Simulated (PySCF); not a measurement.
# As2 (SMILES [As]#[As]), step by step, part 2 of 2

PySCF 2.14.0. The steps go on from the part before.

## Step 3: A single-point energy at MP2/cc-pCVDZ (run 3)

Input file start.xyz:

```xyz
2

As     0.046131    -0.089100    -0.036101
As    -0.045963     0.011315     2.064715
```

Input file calc.py:

```python
# As2
from pyscf import gto, mp

molecule = gto.Mole()
molecule.atom = 'start.xyz'
molecule.basis = 'cc-pcvdz'
molecule.max_memory = 1860
molecule.verbose = 3
molecule.charge = 0
molecule.build()

mf = molecule.RHF()
mf.kernel()

pt = mp.MP2(mf, frozen=18).run()
energy = pt.e_tot
print('E(%s) = %.9f' % ('MP2', energy))
mf.analyze()
```

Command:

```console
$ OMP_NUM_THREADS=1 python calc.py
```

Standard output:

```text
converged SCF energy = -4468.34833338763
E(RMP2) = -4469.23864138065  E_corr = -0.890307993019869
E(SCS-RMP2) = -4469.1425884189  E_corr = -0.794255031272882
E(MP2) = -4469.238641381
**** MO energy ****
MO #1   energy= -432.6252950173    occ= 2
MO #2   energy= -432.625294353206  occ= 2
MO #3   energy= -56.3498322696996  occ= 2
MO #4   energy= -56.3498259627994  occ= 2
MO #5   energy= -50.1951227559583  occ= 2
MO #6   energy= -50.1951227559583  occ= 2
MO #7   energy= -50.1951217787994  occ= 2
MO #8   energy= -50.1951217787992  occ= 2
MO #9   energy= -50.1940561777644  occ= 2
MO #10  energy= -50.1940544454363  occ= 2
MO #11  energy= -8.05732485700546  occ= 2
MO #12  energy= -8.05710568609089  occ= 2
MO #13  energy= -5.90959922206257  occ= 2
MO #14  energy= -5.90959922206231  occ= 2
MO #15  energy= -5.90942840918409  occ= 2
MO #16  energy= -5.90942840918384  occ= 2
MO #17  energy= -5.90835059036768  occ= 2
MO #18  energy= -5.90702481817352  occ= 2
MO #19  energy= -2.140201379044    occ= 2
MO #20  energy= -2.13618201615533  occ= 2
MO #21  energy= -2.13618201615513  occ= 2
MO #22  energy= -2.13523867790865  occ= 2
MO #23  energy= -2.13523867790846  occ= 2
MO #24  energy= -2.13519860982438  occ= 2
MO #25  energy= -2.13519860982423  occ= 2
MO #26  energy= -2.12956937239824  occ= 2
MO #27  energy= -2.12956937239806  occ= 2
MO #28  energy= -2.12566827215385  occ= 2
MO #29  energy= -0.860054431478011 occ= 2
MO #30  energy= -0.60738775780322  occ= 2
MO #31  energy= -0.377002028251082 occ= 2
MO #32  energy= -0.337996092653134 occ= 2
MO #33  energy= -0.337996092653086 occ= 2
MO #34  energy= 0.0136309550360576 occ= 0
MO #35  energy= 0.0136309550360925 occ= 0
MO #36  energy= 0.179399263255121  occ= 0
MO #37  energy= 0.37740493422924   occ= 0
MO #38  energy= 0.476712537549629  occ= 0
MO #39  energy= 0.490511811963415  occ= 0
MO #40  energy= 0.490511811963483  occ= 0
MO #41  energy= 0.538195441659562  occ= 0
MO #42  energy= 0.585548758811625  occ= 0
MO #43  energy= 0.585548758811703  occ= 0
MO #44  energy= 0.601912213931456  occ= 0
MO #45  energy= 0.60191221393147   occ= 0
MO #46  energy= 0.605620558430416  occ= 0
MO #47  energy= 0.605620558430451  occ= 0
MO #48  energy= 0.680359393334063  occ= 0
MO #49  energy= 0.73178344162931   occ= 0
MO #50  energy= 0.731783441629388  occ= 0
MO #51  energy= 0.936582185923555  occ= 0
MO #52  energy= 0.968621265422895  occ= 0
MO #53  energy= 0.968621265422967  occ= 0
MO #54  energy= 1.30833904421647   occ= 0
MO #55  energy= 5.60089638483605   occ= 0
MO #56  energy= 5.60089638483627   occ= 0
MO #57  energy= 5.61124843257192   occ= 0
MO #58  energy= 5.61124843257254   occ= 0
MO #59  energy= 5.63932976396017   occ= 0
MO #60  energy= 5.6393297639604    occ= 0
MO #61  energy= 5.72067428234945   occ= 0
MO #62  energy= 5.72067428235001   occ= 0
MO #63  energy= 5.72499628129002   occ= 0
MO #64  energy= 5.78214927405077   occ= 0
MO #65  energy= 6.90422323547061   occ= 0
MO #66  energy= 6.9388586441763    occ= 0
MO #67  energy= 6.93885864418032   occ= 0
MO #68  energy= 7.01285049894365   occ= 0
MO #69  energy= 7.01285049894776   occ= 0
MO #70  energy= 7.10895434925587   occ= 0
MO #71  energy= 7.16477260180784   occ= 0
MO #72  energy= 7.69350184871519   occ= 0
MO #73  energy= 13.1664471986605   occ= 0
MO #74  energy= 13.1664471986606   occ= 0
MO #75  energy= 13.1664493540599   occ= 0
MO #76  energy= 13.1664493540601   occ= 0
MO #77  energy= 13.1701102187704   occ= 0
MO #78  energy= 13.1701102187705   occ= 0
MO #79  energy= 13.170110689714    occ= 0
MO #80  energy= 13.1701106897141   occ= 0
MO #81  energy= 13.1722577557853   occ= 0
MO #82  energy= 13.1722577557853   occ= 0
MO #83  energy= 13.1726004700259   occ= 0
MO #84  energy= 13.1726004700259   occ= 0
MO #85  energy= 13.1731523056906   occ= 0
MO #86  energy= 13.1765526325418   occ= 0
 ** Mulliken atomic charges  **
charge of    0As =     -0.00000
charge of    1As =      0.00000
Dipole moment(X, Y, Z, Debye): -0.00000,  0.00000,  0.00000
```

Wall time 2 s (1 thread of Arm Neoverse V2, shared host); peak memory 0.2 GiB.

## Step 4: The excited states at EOM-CCSD/3-21G (root kind sf) (run 4)

Edit start.xyz of step 3 so:

```diff
@@ -1,3 +1,3 @@
 2
-
+As2
 As     0.046131    -0.089100    -0.036101
```

Input file run.py:

```python
import numpy
from pyscf import gto, scf, cc

system = gto.M(
    atom='start.xyz',
    max_memory=1860,
    charge=0,
    verbose=4,
    cart=True,
    basis='3-21g',
)

mf = scf.RHF(system)
mf.kernel()

mycc = cc.CCSD(mf, frozen=18)
mycc.kernel()
e_final = mycc.e_tot
print('Final energy', e_final)

e, vec = mycc.eomsf_ccsd(nroots=4)
roots = numpy.atleast_1d(e) * 27.211386
print('EOM-SF-CCSD roots (eV)')
for i, w in enumerate(roots, 1):
    print('%3d %10.4f' % (i, w))
```

Command:

```console
$ OMP_NUM_THREADS=1 python run.py
```

Standard output:

```text
PySCF version 2.14.0

[INPUT] num. atoms = 2
[INPUT] num. electrons = 66
[INPUT] charge = 0
[INPUT] spin (= nelec alpha-beta = 2S) = 0
[INPUT] symmetry False subgroup None
[INPUT] Mole.unit = angstrom
[INPUT] Cartesian GTO integrals (6d 10f)
[INPUT] Symbol           X                Y                Z      unit          X                Y                Z       unit  Magmom
[INPUT]  1 As     0.046131000000  -0.089100000000  -0.036101000000 AA    0.087174955852  -0.168374597699  -0.068221002823 Bohr   0.0
[INPUT]  2 As    -0.045963000000   0.011315000000   2.064715000000 AA   -0.086857481863   0.021382251099   3.901745875281 Bohr   0.0

nuclear repulsion = 273.734484286217
number of shells = 20
number of NR pGTOs = 114
number of NR cGTOs = 46
basis = 3-21g
ecp = {}

******** <class 'pyscf.scf.hf.RHF'> ********
method = RHF
initial guess = minao
damping factor = 0
level_shift factor = 0
DIIS = <class 'pyscf.scf.diis.CDIIS'>
diis_start_cycle = 1
diis_space = 8
diis_damp = 0
SCF conv_tol = 1e-09
SCF conv_tol_grad = None
SCF max_cycles = 50
direct_scf = True
direct_scf_tol = 1e-13
Set gradient conv threshold to 3.16228e-05
[... 1 set-up line as earlier in the session ...]
init E= -4442.71157943028
  HOMO = -0.329421175263663  LUMO = -0.124323645393182  gap/eV = 5.58099
cycle= 1 E= -4446.87105859813  delta_E= -4.16  |g|= 0.145  |ddm|= 2.04
  HOMO = -0.335461629337597  LUMO = 0.0146193442715634  gap/eV = 9.52619
cycle= 2 E= -4446.87484066199  delta_E= -0.00378  |g|= 0.0177  |ddm|= 0.218
  HOMO = -0.342834143573568  LUMO = 0.00780313803245871  gap/eV = 9.54133
cycle= 3 E= -4446.87503482285  delta_E= -0.000194  |g|= 0.0049  |ddm|= 0.0482
  HOMO = -0.342306491757289  LUMO = 0.00826075129141387  gap/eV = 9.53942
cycle= 4 E= -4446.8750522825  delta_E= -1.75e-05  |g|= 0.000405  |ddm|= 0.0184
  HOMO = -0.342460408513095  LUMO = 0.00814097759777293  gap/eV = 9.54035
cycle= 5 E= -4446.87505239314  delta_E= -1.11e-07  |g|= 3.62e-05  |ddm|= 0.00153
  HOMO = -0.342450560202053  LUMO = 0.00815040525990418  gap/eV = 9.54034
cycle= 6 E= -4446.87505239383  delta_E= -6.88e-10  |g|= 2.98e-06  |ddm|= 0.000119
  HOMO = -0.342450710901125  LUMO = 0.00814997543325585  gap/eV = 9.54033
Extra cycle  E= -4446.87505239385  delta_E= -2e-11  |g|= 7.68e-07  |ddm|= 8.66e-06
converged SCF energy = -4446.87505239385

******** <class 'pyscf.cc.ccsd.CCSD'> ********
CC2 = 0
CCSD nocc = 15, nmo = 28
frozen orbitals 18
max_cycle = 50
direct = 0
conv_tol = 1e-07
conv_tol_normt = 1e-05
diis_space = 6
diis_start_cycle = 0
diis_start_energy_diff = 1e+09
Init t2, MP2 energy = -4447.0092803843  E_corr(MP2) -0.134227990448452
Init E_corr(CCSD) = -0.13422799044873
cycle = 1  E_corr(CCSD) = -0.125509517687156  dE = 0.00871847276  norm(t1,t2) = 0.0485598
cycle = 2  E_corr(CCSD) = -0.131918287066828  dE = -0.00640876938  norm(t1,t2) = 0.0276425
cycle = 3  E_corr(CCSD) = -0.132688631410363  dE = -0.000770344344  norm(t1,t2) = 0.0135655
cycle = 4  E_corr(CCSD) = -0.134472570081679  dE = -0.00178393867  norm(t1,t2) = 0.00767309
cycle = 5  E_corr(CCSD) = -0.134475113687358  dE = -2.54360568e-06  norm(t1,t2) = 0.0016055
cycle = 6  E_corr(CCSD) = -0.134452489528689  dE = 2.26241587e-05  norm(t1,t2) = 0.000286511
cycle = 7  E_corr(CCSD) = -0.134471787049997  dE = -1.92975213e-05  norm(t1,t2) = 9.08705e-05
cycle = 8  E_corr(CCSD) = -0.134472379570488  dE = -5.92520491e-07  norm(t1,t2) = 1.80599e-05
cycle = 9  E_corr(CCSD) = -0.134472219439334  dE = 1.60131155e-07  norm(t1,t2) = 5.73134e-06
cycle = 10  E_corr(CCSD) = -0.13447241847551  dE = -1.99036176e-07  norm(t1,t2) = 1.37631e-06
cycle = 11  E_corr(CCSD) = -0.134472449492574  dE = -3.1017064e-08  norm(t1,t2) = 3.99658e-07
CCSD converged
E(CCSD) = -4447.009524843342  E_corr = -0.1344724494925739
Final energy -4447.009524843342

******** <class 'pyscf.cc.eom_rccsd.EOMEESpinFlip'> ********
max_space = 20
max_cycle = 50
conv_tol = 1e-07
partition = None
EOM-CCSD root 0 E = 0.08421338049840468  qpwt = 0.992485  conv = True
EOM-CCSD root 1 E = 0.1261967666391114  qpwt = 0.991008  conv = True
EOM-CCSD root 2 E = 0.1261967701258287  qpwt = 0.991008  conv = True
EOM-CCSD root 3 E = 0.145033716355918  qpwt = 0.977353  conv = True
EOM-SF-CCSD roots (eV)
  1     2.2916
  2     3.4340
  3     3.4340
  4     3.9466
```

It took 2.2 s on 1 thread of Arm Neoverse V2, shared host; peak memory 0.13 GiB.

The roots found:

```csv
excited state,energy (eV)
1,2.292
2,3.434
3,3.434
4,3.947
```

## Step 5: Results

What follows sums up all 2 parts.

| quantity | value |
| --- | --- |
| run 1, HSE06-D3(BJ)/DZVP: total energy at the end | -4470.26651 Eh |
| run 1, HSE06-D3(BJ)/DZVP: dipole moment | 0.00 D |
| run 1, HSE06-D3(BJ)/DZVP: HOMO energy | -7.06 eV |
| run 1, HSE06-D3(BJ)/DZVP: LUMO energy | -3.08 eV |
| run 1, HSE06-D3(BJ)/DZVP: HOMO–LUMO gap | 3.97 eV |
| run 1, HSE06-D3(BJ)/DZVP: bond length | 2.105 Å |
| run 1, HSE06-D3(BJ)/DZVP: dispersion energy | -3.85 kJ/mol |
| run 3, MP2/cc-pCVDZ: total energy | -4469.23864 Eh |
| run 3, MP2/cc-pCVDZ: dipole moment (Hartree–Fock density) | 0.00 D |
| run 3, MP2/cc-pCVDZ: HOMO energy (Hartree–Fock orbitals) | -9.20 eV |
| run 3, MP2/cc-pCVDZ: LUMO energy (Hartree–Fock orbitals) | 0.37 eV |
| run 3, MP2/cc-pCVDZ: HOMO–LUMO gap (Hartree–Fock orbitals) | 9.57 eV |
| run 3, MP2/cc-pCVDZ: correlation energy (18 core orbitals frozen) | -890.3 mEh |
| run 4, EOM-CCSD/3-21G: ground-state or mean-field energy | -4447.00952 Eh |
| run 4, EOM-CCSD/3-21G: dipole moment (Hartree–Fock density) | 0.00 D |
| run 4, EOM-CCSD/3-21G: HOMO energy (Hartree–Fock orbitals) | -9.32 eV |
| run 4, EOM-CCSD/3-21G: LUMO energy (Hartree–Fock orbitals) | 0.22 eV |
| run 4, EOM-CCSD/3-21G: HOMO–LUMO gap (Hartree–Fock orbitals) | 9.54 eV |
| run 4, EOM-CCSD/3-21G: correlation energy (18 core orbitals frozen) | -134.5 mEh |
| run 4, EOM-CCSD/3-21G: T1 diagnostic | 0.006 |
| run 4, EOM-CCSD/3-21G: lowest excitation energy | 2.29 eV |

What this shows: The optimisation (run 1, HSE06-D3(BJ)/DZVP) took 3 steps and changed the energy by -0.002 eV.
